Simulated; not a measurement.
# One shape, several levels: triplet AsH3

Aim: a comparison of 3 runs (U-wB97M-V/STO-3G, U-wB97X/STO-3G, UBHLYP/STO-3G) of triplet AsH3. 

Program for the calculation: unnamed code.

## Step 1: The structure to begin with

The species is AsH3 (4 atoms), typed as a triplet with charge 0. As SMILES of the parent species, `[AsH3]`. The shape is that of a PBE0-D4/def2-TZVP optimisation. That shape belongs to the parent species and isn't relaxed for this state.

Bond lengths: As1–H2 1.522 Å, As1–H3 1.522 Å, As1–H4 1.522 Å. Angles: H2–As1–H3 92.0°, H2–As1–H4 92.0°, H3–As1–H4 92.0°.

## Step 2: A single-point energy at U-wB97M-V/STO-3G (run 1)

input.yaml reads:

```yaml
crystal:
  periodic: [false, false, false]
  atoms:
    - {symbol: As, position_ang: [-0.215800, 0.487600, -0.346000]}
    - {symbol: H, position_ang: [0.349900, 0.630300, 1.059400]}
    - {symbol: H, position_ang: [-1.068000, -0.705500, 0.061100]}
    - {symbol: H, position_ang: [0.933900, -0.412500, -0.774500]}
basis:
  gaussian: {orbitals: STO-3G}
magnetization: {spin_polarized: true, initial_magnetization: 2}
hamiltonian: {xc: {name: wB97M-V}}
accuracy: high
```

Started as:

```console
$ dft run input.yaml --threads 1 --pin off --max-ram 2610MiB --events-out events.jsonl --progress --plain --runs-dir runs
```

What it wrote, cut to the lines that bear on the results:

```text
Warning: RAYON_NUM_THREADS=1 ignored (pool sized by the plan → 1); use --threads N
Functional definition: wB97M-V
  name "wB97M-V"
[...]
  gx(w, u) = 1 - cx + cx01*u + cx10*w
  gss(w, u) = css00 + css04*u^4 + css10*w + css20*w^2 + css43*w^4*u^3
  gos(w, u) = cos00 + cos10*w + (cos20 + cos21*u)*w^2 + (cos60 + cos61*u)*w^6
[...]
      + integral(e_c_pw_mod_opposite_spin*gos(b97_w_opposite, b97_u_opposite)) + vv10(b, c)
262 factors; integrals over basis functions are off by at most 1.8e-8 eV
90 factors; integrals over basis functions are off by at most 1.0e-9 eV
[...]
mean field -60194.58181208 eV, -2212.1100802409 hartree, gradient 2.5e-8 eV, S^2 2.002281; 4 other end points of the search recorded, 0 dependent functions left out
reference -60194.58181421 eV, -2212.1100803191 hartree; 19, 17 occupied and 2, 4 virtual orbitals, 262 factors
Total energy: -60194.58181421 eV, -2212.1100803191 hartree
```

Wall time 33 s (1 thread of Intel Xeon Platinum 8488C (Sapphire Rapids), shared host); peak memory 0.42 GiB.

## Step 3: A single-point energy at U-wB97X/STO-3G (run 2)

input.yaml: that of step 2 with these lines changed.

```diff
@@ -8,5 +8,9 @@
 basis:
-  gaussian: {orbitals: STO-3G}
-magnetization: {spin_polarized: true, initial_magnetization: 2}
-hamiltonian: {xc: {name: wB97M-V}}
+  gaussian:
+    orbitals: STO-3G
+magnetization:
+  spin_polarized: true
+  initial_magnetization: 2
+hamiltonian:
+  xc: {name: wB97X}
 accuracy: high
```

Started as:

```console
$ dft run input.yaml --threads 1 --pin off --max-ram 2610MiB --events-out events.jsonl --progress --plain --runs-dir runs
```

What it wrote, cut to the lines that bear on the results:

```text
Warning: RAYON_NUM_THREADS=1 ignored (pool sized by the plan → 1); use --threads N
Functional definition: wB97X
  name "wB97X"
[...]
      + exact_x_lr(omega)
[...]
      + integral(e_c_pw_opposite_spin*poly(b97_u_opposite, 1, cos1, cos2, cos3, cos4))
262 factors; integrals over basis functions are off by at most 1.8e-8 eV
90 factors; integrals over basis functions are off by at most 1.0e-9 eV
[...]
mean field -60194.33524326 eV, -2212.1010190038 hartree, gradient 4.8e-8 eV, S^2 2.002977; 2 other end points of the search recorded, 0 dependent functions left out
reference -60194.33524208 eV, -2212.1010189606 hartree; 19, 17 occupied and 2, 4 virtual orbitals, 262 factors
Total energy: -60194.33524208 eV, -2212.1010189606 hartree
```

Wall time 24 s (1 thread of Intel Xeon Platinum 8488C (Sapphire Rapids), shared host); peak memory 0.34 GiB.

## Step 4: A single-point energy at UBHLYP/STO-3G (run 3)

in.yaml reads:

```yaml
crystal:
  periodic: [false, false, false]
  atoms:
    - {symbol: As, position_ang: [-0.215800, 0.487600, -0.346000]}
    - {symbol: H, position_ang: [0.349900, 0.630300, 1.059400]}
    - {symbol: H, position_ang: [-1.068000, -0.705500, 0.061100]}
    - {symbol: H, position_ang: [0.933900, -0.412500, -0.774500]}
basis:
  gaussian: {orbitals: STO-3G}
hamiltonian: {xc: {name: BHLYP}}
magnetization: {spin_polarized: true, initial_magnetization: 2}
accuracy: high
```

Started as:

```console
$ dft run in.yaml --threads 1 --pin off --max-ram 2610MiB --events-out events.jsonl --progress --plain --runs-dir runs
```

What it wrote:

```text
Warning: RAYON_NUM_THREADS=1 ignored (pool sized by the plan → 1); use --threads N
Functional definition: BHLYP
  name "BHLYP"
  parameter a = 0.5
  exchange = (1 - a)*b88_x + a*exact_x
  correlation = lyp_c
262 factors; integrals over basis functions are off by at most 1.8e-8 eV
mean field evaluation 1: about -60194.8156 eV, gradient 3.8e0 eV
mean field evaluation 2: about -60195.0202 eV, gradient 1.1e0 eV
mean field evaluation 4: about -60195.0648 eV, gradient 2.8e-1 eV
mean field evaluation 8: about -60195.0947 eV, gradient 1.1e-2 eV
mean field evaluation 16: about -60195.0948 eV, gradient 2.6e-4 eV
mean field evaluation 32: about -60195.0938 eV, gradient 7.8e-2 eV
mean field -60195.09477297 eV, -2212.1289312060 hartree, gradient 7.7e-8 eV, S^2 2.004767; 4 other end points of the search recorded, 0 dependent functions left out
reference -60195.09478883 eV, -2212.1289317888 hartree; 19, 17 occupied and 2, 4 virtual orbitals, 262 factors
Total energy: -60195.09478883 eV, -2212.1289317888 hartree
```

Run time: 3.6 s. Hardware: 1 thread of Intel Xeon Platinum 8488C (Sapphire Rapids), shared host; peak memory 0.13 GiB.

## Step 5: All runs side by side

```tsv
run	level	energy (Eh)	⟨S²⟩	wall time
1	U-wB97M-V/STO-3G	-2212.110080	2.002	33 s
2	U-wB97X/STO-3G	-2212.101019	2.003	24 s
3	UBHLYP/STO-3G	-2212.128932	2.005	3.6 s
```

## Step 6: Results

| quantity | value |
| --- | --- |
| run 3: total energy | -2212.12893 Eh |
| run 3: ⟨S²⟩ | 2.005 |

What this shows: Totals of different functionals can't be ranked against each other. All runs together took 60 s, the longest 33 s.
